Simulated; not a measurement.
# K2Te: the cost of one run

Program: an electronic-structure code. Level of theory: DFT PBEsol, scalar-relativistic, plane waves, PAW. These are calculated values, not measurements.

The COD entry's cell or inner coordinates are ideal or old and differ from later refinements, so a difference from it is no clean test against experiment.

1 further run of the same task is left out (set aside as unsound or not needed). Runs told in other sessions of the task aren't counted.

### Step 1. The starting structure

Symmetry: Fm-3m, No. 225, cubic system. Conventional cell: a = 7.246 Å, b = 7.246 Å, c = 7.246 Å, α = 90.00°, β = 90.00°, γ = 90.00°. Na (site symmetry -43m) is surrounded by 4 Te at 3.14 Å. Te (site symmetry m-3m) has 8 Na at 3.14 Å in its first shell of neighbours.

Coordinates:

```
Na Te
1.0
     0.00000    3.62276    3.62276
     3.62276    0.00000    3.62276
     3.62276    3.62276    0.00000
Na Te
2 1
Direct
  0.25000 0.25000 0.25000
  0.75000 0.75000 0.75000
  0.00000 0.00000 0.00000
```

It is the result of an earlier relaxation at this level (volume 31.70 Å³/atom; gap on the mesh: 2.02 eV).

### Step 2. The substitution Na → K

K2Te starts from the relaxed positions of Na2Te, with all lengths scaled by 1.107, a guess from tabulated radii.

### Step 3. Probe: one point at the start (K2Te)

The input, input.yaml:

```yaml
crystal:
  lattice:
    - [0.0, 4.011200579, 4.011200579]
    - [4.011200579, 0.0, 4.011200579]
    - [4.011200579, 4.011200579, 0.0]
  atoms:
    - { symbol: K, position: [0.25, 0.25, 0.25] }
    - { symbol: K, position: [0.75, 0.75, 0.75] }
    - { symbol: Te, position: [0.0, 0.0, 0.0] }
basis:
  ecutwfc: 420
kpoints:
  mp_grid: { grid: [4, 4, 4] }
hamiltonian:
  xc: pbesol
scf:
  occupations: { method: gaussian, width: 0.1 }
output:
  forces: true
  stress: true
  eigenvalues: true
```

Run with:

```sh
dft run input.yaml --threads 1 --pin off --max-ram 2560MiB --backend cpu --events-out ev --progress --plain --runs-dir out
```

What time and memory should one allow on 1 thread of Arm Neoverse V1, shared host?

About 1.9 s, with a peak of 0.33 GiB.
